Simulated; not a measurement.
# BaBi: one candidate structure, part 3 of 4

Aim: relax BaBi from this start, cinnabar type (P3_221, No. 154), and see where it ends.

DFT PBE, scalar-relativistic, plane waves, PAW. Earlier steps stand in the parts before.

## 4. Relaxing cell and atoms

input.yaml reads:

```yaml
crystal:
  lattice:
    - [2.9492331773, 1.7027405688, 2.7430570461]
    - [-2.9492331773, 1.7027405688, 2.7430570461]
    - [0.0, -3.4054811376, 2.7430570461]
  atoms:
    - { symbol: Ba, position: [0.0, 0.0, 0.0] }
    - { symbol: Bi, position: [0.5, 0.5, 0.5] }
basis:
  ecutwfc: 420
kpoints:
  mp_grid: { grid: [12, 12, 12] }
hamiltonian:
  xc: pbe
scf:
  occupations: { method: gaussian, width: 0.1 }
output:
  forces: true
  stress: true
  eigenvalues: true
relax:
  adjacent_minimum: "off"
  f_tol: 0.01
  max_steps: 80
  cell: { stress_tol: 0.05 }
```

Started as:

```console
$ dft run input.yaml --threads 1 --pin off --max-ram 2560MiB --backend cpu --events-out ev --progress --plain --runs-dir out
```

Output:

```text
Warning: RAYON_NUM_THREADS=1 ignored (pool sized by the plan → 1); use --threads N
[... 9 set-up lines as earlier in the session ...]
Crystal: 2 atoms, lattice volume = 82.650 Å³
Basis set: ecut = 420 eV, 1605 PW (Γ), exchange–correlation on 60×60×60 points (8 copies of the dense FFT grid, shifted against one another)
Bands: 17, of which v1, the nominal top of the filled ones, is band 13 counted from 1 (12 counted from 0)
Symmetry: 12 space group operations
Space group: R-3m (ITA 166), of the structure as read, at distance tolerance 4.4e-5 Å
k-points: 189 of 1728
[... 8 set-up lines as earlier in the session ...]
SCF iter   1: F=—  HF=-18347.627834 eV  |F-HF|=—  |Δ(HF+E_count)|=         —  Δρ=1.15e-3  dr2=1.94e-3  ethr=1.77e-3  ⟨swp⟩=9.2  Hψ=21098  notcnv=0
preconditioner: auto → Kerker (q_TF=auto, 2.235 Å⁻¹)  [metal: Δε(μ)=0.004 eV  Ē_g=10.975 eV  σ=0.100 eV  W_gap=0.02  n_scr=18 (ndim 8)  ℏωp=14.7 eV  f_vac=0.000  D(μ)=1.84/eV (n_scr^D=12)]
SCF iter   2: F=—  HF=-18347.627889 eV  |F-HF|=—  |Δ(HF+E_count)|=   5.52e-5  Δρ=8.03e-4  dr2=1.18e-3  ethr=7.74e-6  ⟨swp⟩=2.4  Hψ=6790  notcnv=0
SCF iter   3: F=—  HF=-18347.627954 eV  |F-HF|=—  |Δ(HF+E_count)|=   6.47e-5  Δρ=2.48e-4  dr2=5.15e-5  ethr=4.72e-6  ⟨swp⟩=2.0  Hψ=5402  notcnv=0
SCF iter   4: F=—  HF=-18347.627898 eV  |F-HF|=—  |Δ(HF+E_count)|=   5.60e-5  Δρ=7.99e-5  dr2=1.06e-5  ethr=2.06e-7  ⟨swp⟩=2.0  Hψ=5389  notcnv=0
SCF iter   5: F=—  HF=-18347.627900 eV  |F-HF|=—  |Δ(HF+E_count)|=   2.08e-6  Δρ=3.54e-5  dr2=2.19e-6  ethr=4.25e-8  ⟨swp⟩=1.9  Hψ=3569  notcnv=0
SCF iter   6: F=-18347.627900 eV  HF=-18347.627900 eV  |F-HF|=7.80e-9  |Δ(HF+E_count)|=   5.27e-7  Δρ=6.83e-6  dr2=8.33e-8  ethr=4.00e-10  ⟨swp⟩=6.3  Hψ=20242  notcnv=0
SCF 1 converged in 6 iterations: F = -18347.627900 eV  dr2 = 8.33e-8
relax step   1: F+E_penalty+E_count = -18347.62790027 eV  Δ(F+E_penalty+E_count) = +0.000e0 eV  max|allowed force component| = 4.028e-28 eV/Å  Δτ_max = 0.0000 Å  P = -0.128 GPa  Ω = 82.650 Å³  (6 SCF iters, dr2 threshold 1.00e-7 eV, accepted)
Crystal: 2 atoms, lattice volume = 82.364 Å³
Basis set: ecut = 420 eV, 1593 PW (Γ), exchange–correlation on 60×60×60 points (8 copies of the dense FFT grid, shifted against one another)
[... 2 set-up lines as earlier in the session ...]
iter 1 solved again at ethr=2.15e-7 eV; its pass at ethr=3.10e-3 eV (dr2=5.38e-5 eV) is discarded
SCF iter   1: F=—  HF=-18347.629328 eV  |F-HF|=—  |Δ(HF+E_count)|=         —  Δρ=2.06e-4  dr2=6.52e-5  ethr=2.15e-7  ⟨swp⟩=3.0  Hψ=25665  notcnv=0
preconditioner: auto → Kerker (q_TF=auto, 2.237 Å⁻¹)  [metal: Δε(μ)=0.009 eV  Ē_g=10.982 eV  σ=0.100 eV  W_gap=0.05  n_scr=18 (ndim 8)  ℏωp=14.8 eV  f_vac=0.000  D(μ)=1.85/eV (n_scr^D=12)]
SCF iter   2: F=—  HF=-18347.629300 eV  |F-HF|=—  |Δ(HF+E_count)|=   2.77e-5  Δρ=1.37e-4  dr2=2.91e-5  ethr=2.15e-7  ⟨swp⟩=1.0  Hψ=3213  notcnv=0
SCF iter   3: F=—  HF=-18347.629295 eV  |F-HF|=—  |Δ(HF+E_count)|=   4.81e-6  Δρ=2.27e-5  dr2=4.81e-7  ethr=1.16e-7  ⟨swp⟩=2.0  Hψ=3711  notcnv=0
SCF iter   4: F=-18347.629296 eV  HF=-18347.629296 eV  |F-HF|=3.06e-8  |Δ(HF+E_count)|=   3.82e-7  Δρ=7.12e-6  dr2=4.90e-8  ethr=8.00e-10  ⟨swp⟩=7.0  Hψ=19402  notcnv=0
SCF 2 converged in 4 iterations: F = -18347.629296 eV  dr2 = 4.90e-8
relax step   2: F+E_penalty+E_count = -18347.62929583 eV  Δ(F+E_penalty+E_count) = -1.396e-3 eV  max|allowed force component| = 5.049e-29 eV/Å  Δτ_max = 0.0000 Å  P = -0.075 GPa  Ω = 82.364 Å³  energy of the carried Pulay correction = +2.241e-5 eV  (4 SCF iters, dr2 threshold 2.00e-7 eV, accepted)
Crystal: 2 atoms, lattice volume = 80.984 Å³
Basis set: ecut = 420 eV, 1599 PW (Γ), exchange–correlation on 60×60×60 points (8 copies of the dense FFT grid, shifted against one another)
iter 1 solved again at ethr=3.15e-5 eV; its pass at ethr=3.10e-3 eV (dr2=7.86e-3 eV) is discarded
SCF iter   1: F=—  HF=-18347.637384 eV  |F-HF|=—  |Δ(HF+E_count)|=         —  Δρ=2.36e-3  dr2=8.06e-3  ethr=3.15e-5  ⟨swp⟩=2.5  Hψ=29852  notcnv=0
preconditioner: auto → Kerker (q_TF=auto, 2.243 Å⁻¹)  [metal: Δε(μ)=0.010 eV  Ē_g=11.013 eV  σ=0.100 eV  W_gap=0.06  n_scr=18 (ndim 8)  ℏωp=14.9 eV  f_vac=0.000  D(μ)=2.50/eV (n_scr^D=18)]
SCF iter   2: F=—  HF=-18347.636284 eV  |F-HF|=—  |Δ(HF+E_count)|=   1.10e-3  Δρ=1.56e-3  dr2=3.65e-3  ethr=3.15e-5  ⟨swp⟩=1.0  Hψ=3213  notcnv=0
SCF iter   3: F=—  HF=-18347.635619 eV  |F-HF|=—  |Δ(HF+E_count)|=   6.65e-4  Δρ=2.66e-4  dr2=4.59e-5  ethr=1.46e-5  ⟨swp⟩=2.3  Hψ=4634  notcnv=0
SCF iter   4: F=—  HF=-18347.635647 eV  |F-HF|=—  |Δ(HF+E_count)|=   2.79e-5  Δρ=4.71e-5  dr2=2.47e-6  ethr=1.83e-7  ⟨swp⟩=2.0  Hψ=5584  notcnv=0
SCF iter   5: F=-18347.635649 eV  HF=-18347.635649 eV  |F-HF|=6.48e-8  |Δ(HF+E_count)|=   1.68e-6  Δρ=9.59e-6  dr2=6.92e-8  ethr=8.00e-10  ⟨swp⟩=10.6  Hψ=25173  notcnv=0
SCF 3 converged in 5 iterations: F = -18347.635649 eV  dr2 = 6.92e-8
relax step   3: F+E_penalty+E_count = -18347.63564861 eV  Δ(F+E_penalty+E_count) = -6.353e-3 eV  max|allowed force component| = 1.346e-28 eV/Å  Δτ_max = 0.0000 Å  P = +0.099 GPa  Ω = 80.984 Å³  energy of the carried Pulay correction = +1.360e-4 eV  (5 SCF iters, dr2 threshold 2.00e-7 eV, accepted)
Crystal: 2 atoms, lattice volume = 81.058 Å³
iter 1 solved again at ethr=3.33e-6 eV; its pass at ethr=3.10e-3 eV (dr2=8.33e-4 eV) is discarded
SCF iter   1: F=—  HF=-18347.636278 eV  |F-HF|=—  |Δ(HF+E_count)|=         —  Δρ=6.89e-4  dr2=7.15e-4  ethr=3.33e-6  ⟨swp⟩=3.3  Hψ=28689  notcnv=0
preconditioner: auto → Kerker (q_TF=auto, 2.243 Å⁻¹)  [metal: Δε(μ)=0.007 eV  Ē_g=11.014 eV  σ=0.100 eV  W_gap=0.04  n_scr=18 (ndim 8)  ℏωp=14.9 eV  f_vac=0.000  D(μ)=2.70/eV (n_scr^D=20)]
SCF iter   2: F=—  HF=-18347.636166 eV  |F-HF|=—  |Δ(HF+E_count)|=   1.12e-4  Δρ=4.50e-4  dr2=3.18e-4  ethr=2.86e-6  ⟨swp⟩=1.0  Hψ=3213  notcnv=0
SCF iter   3: F=—  HF=-18347.636098 eV  |F-HF|=—  |Δ(HF+E_count)|=   6.75e-5  Δρ=8.05e-5  dr2=4.23e-6  ethr=1.27e-6  ⟨swp⟩=2.0  Hψ=3960  notcnv=0
SCF iter   4: F=—  HF=-18347.636089 eV  |F-HF|=—  |Δ(HF+E_count)|=   9.54e-6  Δρ=1.81e-5  dr2=2.84e-7  ethr=1.69e-8  ⟨swp⟩=2.7  Hψ=6295  notcnv=0
SCF iter   5: F=-18347.636089 eV  HF=-18347.636089 eV  |F-HF|=5.36e-9  |Δ(HF+E_count)|=   5.12e-8  Δρ=3.10e-6  dr2=7.03e-9  ethr=1.82e-10  ⟨swp⟩=9.3  Hψ=23118  notcnv=0
SCF 4 converged in 5 iterations: F = -18347.636089 eV  dr2 = 7.03e-9
relax step   4: F+E_penalty+E_count = -18347.63608883 eV  Δ(F+E_penalty+E_count) = -4.402e-4 eV  max|allowed force component| = 3.432e-29 eV/Å  Δτ_max = 0.0000 Å  P = +0.034 GPa  Ω = 81.058 Å³  energy of the carried Pulay correction = +1.322e-4 eV  (5 SCF iters, dr2 threshold 4.56e-8 eV, accepted)
Crystal: 2 atoms, lattice volume = 80.930 Å³
Basis set: ecut = 420 eV, 1563 PW (Γ), exchange–correlation on 60×60×60 points (8 copies of the dense FFT grid, shifted against one another)
iter 1 solved again at ethr=1.11e-5 eV; its pass at ethr=3.10e-3 eV (dr2=2.79e-3 eV) is discarded
SCF iter   1: F=—  HF=-18347.637292 eV  |F-HF|=—  |Δ(HF+E_count)|=         —  Δρ=1.40e-3  dr2=2.90e-3  ethr=1.11e-5  ⟨swp⟩=2.6  Hψ=28807  notcnv=0
preconditioner: auto → Kerker (q_TF=auto, 2.243 Å⁻¹)  [metal: Δε(μ)=0.002 eV  Ē_g=11.010 eV  σ=0.100 eV  W_gap=0.01  n_scr=18 (ndim 8)  ℏωp=14.9 eV  f_vac=0.000  D(μ)=3.03/eV (n_scr^D=26)]
SCF iter   2: F=—  HF=-18347.636823 eV  |F-HF|=—  |Δ(HF+E_count)|=   4.70e-4  Δρ=8.88e-4  dr2=1.22e-3  ethr=1.11e-5  ⟨swp⟩=1.1  Hψ=3262  notcnv=0
SCF iter   3: F=—  HF=-18347.636545 eV  |F-HF|=—  |Δ(HF+E_count)|=   2.77e-4  Δρ=1.51e-4  dr2=1.60e-5  ethr=4.90e-6  ⟨swp⟩=2.2  Hψ=4831  notcnv=0
SCF iter   4: F=—  HF=-18347.636536 eV  |F-HF|=—  |Δ(HF+E_count)|=   8.83e-6  Δρ=2.20e-5  dr2=4.00e-7  ethr=6.42e-8  ⟨swp⟩=2.5  Hψ=6092  notcnv=0
SCF iter   5: F=—  HF=-18347.636536 eV  |F-HF|=—  |Δ(HF+E_count)|=   2.90e-7  Δρ=4.25e-6  dr2=1.29e-8  ethr=1.60e-9  ⟨swp⟩=2.4  Hψ=5794  notcnv=0
SCF iter   6: F=-18347.636536 eV  HF=-18347.636536 eV  |F-HF|=1.03e-9  |Δ(HF+E_count)|=   1.79e-8  Δρ=1.37e-6  dr2=1.74e-9  ethr=3.16e-11  ⟨swp⟩=9.4  Hψ=23126  notcnv=0
SCF 5 converged in 6 iterations: F = -18347.636536 eV  dr2 = 1.74e-9
relax step   5: F+E_penalty+E_count = -18347.63653605 eV  Δ(F+E_penalty+E_count) = -4.472e-4 eV  max|allowed force component| = 1.341e-28 eV/Å  Δτ_max = 0.0000 Å  P = +0.034 GPa  Ω = 80.930 Å³  energy of the carried Pulay correction = +1.453e-4 eV  (6 SCF iters, dr2 threshold 7.89e-9 eV, accepted)
Crystal: 2 atoms, lattice volume = 80.740 Å³
Basis set: ecut = 420 eV, 1569 PW (Γ), exchange–correlation on 60×60×60 points (8 copies of the dense FFT grid, shifted against one another)
iter 1 solved again at ethr=3.70e-5 eV; its pass at ethr=3.10e-3 eV (dr2=9.26e-3 eV) is discarded
SCF iter   1: F=—  HF=-18347.637982 eV  |F-HF|=—  |Δ(HF+E_count)|=         —  Δρ=2.50e-3  dr2=9.45e-3  ethr=3.70e-5  ⟨swp⟩=2.6  Hψ=30766  notcnv=0
preconditioner: auto → Kerker (q_TF=auto, 2.244 Å⁻¹)  [metal: Δε(μ)=0.008 eV  Ē_g=11.017 eV  σ=0.100 eV  W_gap=0.04  n_scr=18 (ndim 8)  ℏωp=14.9 eV  f_vac=0.000  D(μ)=2.81/eV (n_scr^D=24)]
SCF iter   2: F=—  HF=-18347.636374 eV  |F-HF|=—  |Δ(HF+E_count)|=   1.61e-3  Δρ=1.60e-3  dr2=4.03e-3  ethr=3.70e-5  ⟨swp⟩=1.0  Hψ=3222  notcnv=0
SCF iter   3: F=—  HF=-18347.635439 eV  |F-HF|=—  |Δ(HF+E_count)|=   9.35e-4  Δρ=2.93e-4  dr2=5.03e-5  ethr=1.61e-5  ⟨swp⟩=2.1  Hψ=4828  notcnv=0
SCF iter   4: F=—  HF=-18347.635461 eV  |F-HF|=—  |Δ(HF+E_count)|=   2.25e-5  Δρ=5.91e-5  dr2=5.30e-6  ethr=2.01e-7  ⟨swp⟩=2.8  Hψ=6162  notcnv=0
SCF iter   5: F=—  HF=-18347.635465 eV  |F-HF|=—  |Δ(HF+E_count)|=   3.51e-6  Δρ=1.01e-5  dr2=5.71e-8  ethr=2.12e-8  ⟨swp⟩=2.4  Hψ=5427  notcnv=0
SCF iter   6: F=—  HF=-18347.635459 eV  |F-HF|=—  |Δ(HF+E_count)|=   5.46e-6  Δρ=1.82e-6  dr2=2.78e-9  ethr=2.28e-10  ⟨swp⟩=2.9  Hψ=6813  notcnv=0
SCF iter   7: F=—  HF=-18347.635459 eV  |F-HF|=—  |Δ(HF+E_count)|=   3.09e-9  Δρ=3.74e-7  dr2=1.23e-10  ethr=1.11e-11  ⟨swp⟩=2.4  Hψ=5676  notcnv=0
SCF iter   8: F=-18347.635459 eV  HF=-18347.635459 eV  |F-HF|=0.00e0  |Δ(HF+E_count)|=  1.13e-10  Δρ=7.92e-8  dr2=3.93e-12  ethr=1.00e-12  ⟨swp⟩=10.7  Hψ=26866  notcnv=0
SCF 6 converged in 8 iterations: F = -18347.635459 eV  dr2 = 3.93e-12
relax step   6: F+E_penalty+E_count = -18347.63545917 eV  Δ(F+E_penalty+E_count) = +1.077e-3 eV  max|allowed force component| = 1.788e-29 eV/Å  Δτ_max = 0.0000 Å  P = +0.117 GPa  Ω = 80.740 Å³  energy of the carried Pulay correction = +1.653e-4 eV  (8 SCF iters, rejected (line search))
Crystal: 2 atoms, lattice volume = 81.049 Å³
iter 1 solved again at ethr=2.80e-5 eV; its pass at ethr=3.10e-3 eV (dr2=7.00e-3 eV) is discarded
SCF iter   1: F=—  HF=-18347.638511 eV  |F-HF|=—  |Δ(HF+E_count)|=         —  Δρ=2.18e-3  dr2=7.27e-3  ethr=2.80e-5  ⟨swp⟩=2.6  Hψ=29529  notcnv=0
preconditioner: auto → Kerker (q_TF=auto, 2.243 Å⁻¹)  [metal: Δε(μ)=0.004 eV  Ē_g=11.018 eV  σ=0.100 eV  W_gap=0.02  n_scr=18 (ndim 8)  ℏωp=14.9 eV  f_vac=0.000  D(μ)=3.00/eV (n_scr^D=26)]
SCF iter   2: F=—  HF=-18347.637304 eV  |F-HF|=—  |Δ(HF+E_count)|=   1.21e-3  Δρ=1.39e-3  dr2=3.07e-3  ethr=2.80e-5  ⟨swp⟩=1.0  Hψ=3234  notcnv=0
SCF iter   3: F=—  HF=-18347.636595 eV  |F-HF|=—  |Δ(HF+E_count)|=   7.09e-4  Δρ=2.43e-4  dr2=4.16e-5  ethr=1.23e-5  ⟨swp⟩=2.3  Hψ=4948  notcnv=0
SCF iter   4: F=—  HF=-18347.636608 eV  |F-HF|=—  |Δ(HF+E_count)|=   1.32e-5  Δρ=3.60e-5  dr2=1.40e-6  ethr=1.66e-7  ⟨swp⟩=2.4  Hψ=5936  notcnv=0
SCF iter   5: F=—  HF=-18347.636602 eV  |F-HF|=—  |Δ(HF+E_count)|=   6.29e-6  Δρ=8.65e-6  dr2=4.92e-8  ethr=5.62e-9  ⟨swp⟩=2.4  Hψ=5837  notcnv=0
SCF iter   6: F=—  HF=-18347.636602 eV  |F-HF|=—  |Δ(HF+E_count)|=   6.95e-8  Δρ=2.64e-6  dr2=6.45e-9  ethr=1.97e-10  ⟨swp⟩=2.6  Hψ=6205  notcnv=0
SCF iter   7: F=—  HF=-18347.636602 eV  |F-HF|=—  |Δ(HF+E_count)|=   3.89e-9  Δρ=7.57e-7  dr2=4.83e-10  ethr=2.58e-11  ⟨swp⟩=2.1  Hψ=5506  notcnv=0
SCF iter   8: F=-18347.636602 eV  HF=-18347.636602 eV  |F-HF|=1.82e-11  |Δ(HF+E_count)|=  3.13e-10  Δρ=1.49e-7  dr2=1.40e-11  ethr=1.00e-12  ⟨swp⟩=8.6  Hψ=26354  notcnv=0
the search or the solves at the SCF's close seem to have found levels that the self-consistency loop had missed (the run counts 1). By its estimate they hold under 1e-12 electrons; where the run keeps them, the occupations were computed again with them
SCF 7 converged in 8 iterations: F = -18347.636602 eV  dr2 = 1.40e-11
relax step   7: F+E_penalty+E_count = -18347.63660206 eV  Δ(F+E_penalty+E_count) = -6.601e-5 eV  max|allowed force component| = 1.683e-29 eV/Å  Δτ_max = 0.0000 Å  P = -0.010 GPa  Ω = 81.049 Å³  energy of the carried Pulay correction = +1.369e-4 eV  (8 SCF iters, accepted)
Crystal: 2 atoms, lattice volume = 81.078 Å³
Basis set: ecut = 420 eV, 1575 PW (Γ), exchange–correlation on 60×60×60 points (8 copies of the dense FFT grid, shifted against one another)
iter 1 solved again at ethr=2.65e-6 eV; its pass at ethr=3.10e-3 eV (dr2=6.63e-4 eV) is discarded
SCF iter   1: F=—  HF=-18347.636847 eV  |F-HF|=—  |Δ(HF+E_count)|=         —  Δρ=6.58e-4  dr2=6.53e-4  ethr=2.65e-6  ⟨swp⟩=3.1  Hψ=28431  notcnv=0
preconditioner: auto → Kerker (q_TF=auto, 2.242 Å⁻¹)  [metal: Δε(μ)=0.001 eV  Ē_g=11.023 eV  σ=0.100 eV  W_gap=0.00  n_scr=18 (ndim 8)  ℏωp=14.9 eV  f_vac=0.000  D(μ)=3.08/eV (n_scr^D=26)]
SCF iter   2: F=—  HF=-18347.636737 eV  |F-HF|=—  |Δ(HF+E_count)|=   1.10e-4  Δρ=4.20e-4  dr2=2.78e-4  ethr=2.61e-6  ⟨swp⟩=1.0  Hψ=3214  notcnv=0
SCF iter   3: F=—  HF=-18347.636680 eV  |F-HF|=—  |Δ(HF+E_count)|=   5.76e-5  Δρ=7.63e-5  dr2=3.68e-6  ethr=1.11e-6  ⟨swp⟩=2.0  Hψ=4131  notcnv=0
SCF iter   4: F=—  HF=-18347.636659 eV  |F-HF|=—  |Δ(HF+E_count)|=   2.03e-5  Δρ=1.69e-5  dr2=2.82e-7  ethr=1.47e-8  ⟨swp⟩=3.0  Hψ=6890  notcnv=0
SCF iter   5: F=—  HF=-18347.636659 eV  |F-HF|=—  |Δ(HF+E_count)|=   2.51e-7  Δρ=2.74e-6  dr2=4.71e-9  ethr=1.13e-9  ⟨swp⟩=2.2  Hψ=5212  notcnv=0
SCF iter   6: F=—  HF=-18347.636659 eV  |F-HF|=—  |Δ(HF+E_count)|=   6.70e-9  Δρ=8.21e-7  dr2=4.23e-10  ethr=1.88e-11  ⟨swp⟩=3.1  Hψ=6871  notcnv=0
SCF iter   7: F=—  HF=-18347.636659 eV  |F-HF|=—  |Δ(HF+E_count)|=  4.91e-10  Δρ=2.31e-7  dr2=4.26e-11  ethr=1.69e-12  ⟨swp⟩=2.4  Hψ=5874  notcnv=0
SCF iter   8: F=-18347.636659 eV  HF=-18347.636659 eV  |F-HF|=7.28e-12  |Δ(HF+E_count)|=  4.37e-11  Δρ=5.72e-8  dr2=2.50e-12  ethr=1.00e-12  ⟨swp⟩=9.0  Hψ=22092  notcnv=0
SCF 8 converged in 8 iterations: F = -18347.636659 eV  dr2 = 2.50e-12
relax step   8: F+E_penalty+E_count = -18347.63665898 eV  Δ(F+E_penalty+E_count) = -5.692e-5 eV  max|allowed force component| = 2.025e-28 eV/Å  Δτ_max = 0.0000 Å  P = -0.024 GPa  Ω = 81.078 Å³  energy of the carried Pulay correction = +1.362e-4 eV  (8 SCF iters, accepted)
Initial wavefunctions: pseudopotential atomic-orbital guess (no wavefunctions were taken with the density)
iter 1 solved again at ethr=1.35e-6 eV; its pass at ethr=3.10e-3 eV (dr2=3.38e-4 eV) is discarded
SCF iter   1: F=—  HF=-18347.635876 eV  |F-HF|=—  |Δ(HF+E_count)|=         —  Δρ=2.68e-4  dr2=1.64e-6  ethr=1.35e-6  ⟨swp⟩=2.5  Hψ=28552  notcnv=0
preconditioner: auto → Kerker (q_TF=auto, 2.242 Å⁻¹)  [metal: Δε(μ)=0.001 eV  Ē_g=11.025 eV  σ=0.100 eV  W_gap=0.01  n_scr=18 (ndim 8)  ℏωp=14.9 eV  f_vac=0.000  D(μ)=3.08/eV (n_scr^D=26)]
SCF iter   2: F=—  HF=-18347.636376 eV  |F-HF|=—  |Δ(HF+E_count)|=   5.00e-4  Δρ=1.36e-4  dr2=4.31e-7  ethr=6.55e-9  ⟨swp⟩=2.5  Hψ=5853  notcnv=0
SCF iter   3: F=—  HF=-18347.636554 eV  |F-HF|=—  |Δ(HF+E_count)|=   1.78e-4  Δρ=3.67e-6  dr2=3.82e-9  ethr=1.72e-9  ⟨swp⟩=2.7  Hψ=5318  notcnv=0
SCF iter   4: F=—  HF=-18347.636554 eV  |F-HF|=—  |Δ(HF+E_count)|=   3.34e-8  Δρ=9.63e-7  dr2=3.49e-10  ethr=1.53e-11  ⟨swp⟩=2.0  Hψ=5237  notcnv=0
SCF iter   5: F=—  HF=-18347.636554 eV  |F-HF|=—  |Δ(HF+E_count)|=  1.78e-10  Δρ=1.58e-7  dr2=4.22e-11  ethr=1.40e-12  ⟨swp⟩=2.6  Hψ=5293  notcnv=0
SCF iter   6: F=-18347.636554 eV  HF=-18347.636554 eV  |F-HF|=0.00e0  |Δ(HF+E_count)|=  1.46e-11  Δρ=1.13e-7  dr2=9.31e-12  ethr=1.00e-12  ⟨swp⟩=7.3  Hψ=18707  notcnv=0
SCF 9 converged in 6 iterations: F = -18347.636554 eV  dr2 = 9.31e-12
relax step   9: F+E_penalty+E_count = -18347.63655395 eV  Δ(F+E_penalty+E_count) = +1.050e-4 eV  max|allowed force component| = 6.784e-29 eV/Å  Δτ_max = 0.0000 Å  P = -0.026 GPa  Ω = 81.078 Å³  stress off target by 2.63e-2 GPa  SCF on the basis re-selected at this cell (its energy is not comparable with the rows above)  (6 SCF iters)
basis re-selected at this cell: Δ(F+E_penalty+E_count) = +1.050e-4 eV, ΔP = -0.002 GPa vs the last step (what re-selecting the basis moved, of the pressure what is left beyond the Pulay correction that the steps carried, after the strain that the cell walked since its last selection, with what the two solves' SCF thresholds leave and, on support functions, any second-order correction that the steps lacked; it is no measure of the basis error at this ecutwfc). This SCF's stress stands 2.63e-2 GPa from its target on what of the cell is left free (relax.cell.stress_tol is 5.00e-2 GPa) and its largest allowed force component is 6.78e-29 eV/Å (relax.f_tol is 1.00e-2 eV/Å): within both
SCF converged after 6 iterations
Free energy (F): -18347.636554 eV
Harris-Foulkes:  -18347.636554 eV  (|F-HF|=0.00e0)
Internal energy: -18347.621162 eV  (E = F + TS)
E sigma→0 (E₀):  -18347.628858 eV
Entropy (-TS):   -0.015392 eV (-7.696 meV/atom)
Fermi energy:    8.693007 eV
--- Per-component energies (eV) ---
  E_band       = -164.251031
  E_kinetic    = 471.237710
  E_local      = -1934.136314  (includes V_loc(G=0)·N_el)
  E_nonlocal   = 615.086095
  E_hartree    = 642.566060
  E_xc         = -318.759308
  E_vxc        = -279.271622  (∫ρ·V_xc dr)
  E_paw        = -15889.465274  (= ΣΔE_a)
  E_vpaw       = -322.298588  (= ΣTr[D̂ρ^β])
  E_aug_tail   = -0.000440  (compensation charges beyond the density's cutoff)
  E_ewald      = -1934.149691
  E_smearing   = -0.015392  (= −TS)
  E_closure    = 0.000000  (closes the sum)
  Σ components = -18347.636554   (vs F -18347.636554, Δ=0.00e0)
--- Forces (eV/Å), atoms counted from 1 ---
  atom   1  Ba     0.00000000     0.00000000    -0.00000000
  atom   2  Bi     0.00000000    -0.00000000     0.00000000
  max |Σ_I F_I| component: 1.34e-28 eV/Å
--- Stress (GPa, compression-positive) ---
       -0.026316       0.000000      -0.000000
        0.000000      -0.026316       0.000000
       -0.000000      -0.000000      -0.024536
  P = ⅓ Tr σ = -0.0257 GPa (-0.257 kbar)
--- Band table (eV; the first three rows and the last of 189) ---
  k-point 0: bands = ["-19.3967", "-13.2296", "-13.2296", "-13.2295", "-13.2244", "-13.2244", "-4.4780", "-4.4780", "-4.4780", "-1.6951", "9.2710", "9.2710", "9.2710", "9.4145", "9.4145", "10.7391", "13.1167"]
  k-point 1: bands = ["-19.3952", "-13.2300", "-13.2299", "-13.2295", "-13.2243", "-13.2233", "-4.5175", "-4.4746", "-4.4746", "-1.6444", "8.5425", "9.2221", "9.2223", "9.4473", "9.8049", "11.2382", "13.1302"]
  k-point 2: bands = ["-19.3911", "-13.2310", "-13.2309", "-13.2295", "-13.2242", "-13.2204", "-4.6203", "-4.4653", "-4.4653", "-1.5082", "7.6485", "9.0919", "9.0926", "9.5420", "10.2581", "12.1373", "13.1656"]
  k-point 188: bands = ["-19.3332", "-13.2405", "-13.2405", "-13.2404", "-13.1996", "-13.1996", "-4.7110", "-4.7110", "-4.7107", "-0.7201", "6.2686", "6.2686", "6.2691", "13.1719", "13.1719", "13.1754", "14.7641"]
--- Relaxed structure (8 steps of the walk, 7 accepted, 1 SCFs on fresh bases) ---
  F+E_penalty+E_count = -18347.63655395 eV   max|allowed force component| = 6.784e-29 eV/Å   (the final SCF, on the basis selected at the relaxed cell)
  cell:  # Å, volume = 81.0776 Å³
    - [3.060824680316137, 1.767167953122772, 2.498235631387202]
    - [-3.060824680316137, 1.767167953122772, 2.498235631387202]
    - [-1.527049614400256e-33, -3.5343359062455435, 2.498235631387202]
  atoms:
    - { symbol: Ba, position: [9.337488896027777e-37, 2.039133737226598e-36, 1.780992500799494e-36] }
    - { symbol: Bi, position: [0.4999999999999999, 0.4999999999999999, 0.49999999999999994] }
```

Wall time 2.3 min (1 thread of Arm Neoverse V2, shared host); peak memory 0.52 GiB.

Step by step:

```csv
step,energy from step 1 (eV/cell),largest force component (eV/Å),pressure (GPa),volume (Å³)
1,0.0000,0.0000,-0.13,82.65
2,-0.0014,0.0000,-0.08,82.36
3,-0.0077,0.0000,0.10,80.98
4,-0.0082,0.0000,0.03,81.06
5,-0.0086,0.0000,0.03,80.93
6,-0.0076,0.0000,0.12,80.74
7,-0.0087,0.0000,-0.01,81.05
8,-0.0088,0.0000,-0.02,81.08
9,-0.0087,0.0000,-0.03,81.08
```

Step 1 is the start. Step 9 repeats the geometry before it on a plane-wave basis chosen anew for that cell, so its energy need not be comparable with the rows above. Step 6 was tried and not accepted.

Lengths and angles in the start's conventional setting:

|  | before | after | change |
| --- | --- | --- | --- |
| a (Å) | 5.898 | 6.122 | +3.8 % |
| b (Å) | 5.898 | 6.122 | +3.8 % |
| c (Å) | 8.229 | 7.495 | -8.9 % |
| volume (Å³/atom) | 41.33 | 40.54 | -1.9 % |
| shortest distance (Å) | 3.671 | 3.747 | +2.1 % |
| space group (0.01 Å) | R-3m | Pm-3m | changed |

Forces and stress were held to the start's 12 operations: a distortion of lower symmetry was not tested.

(Part 3 of 4 ends here.)
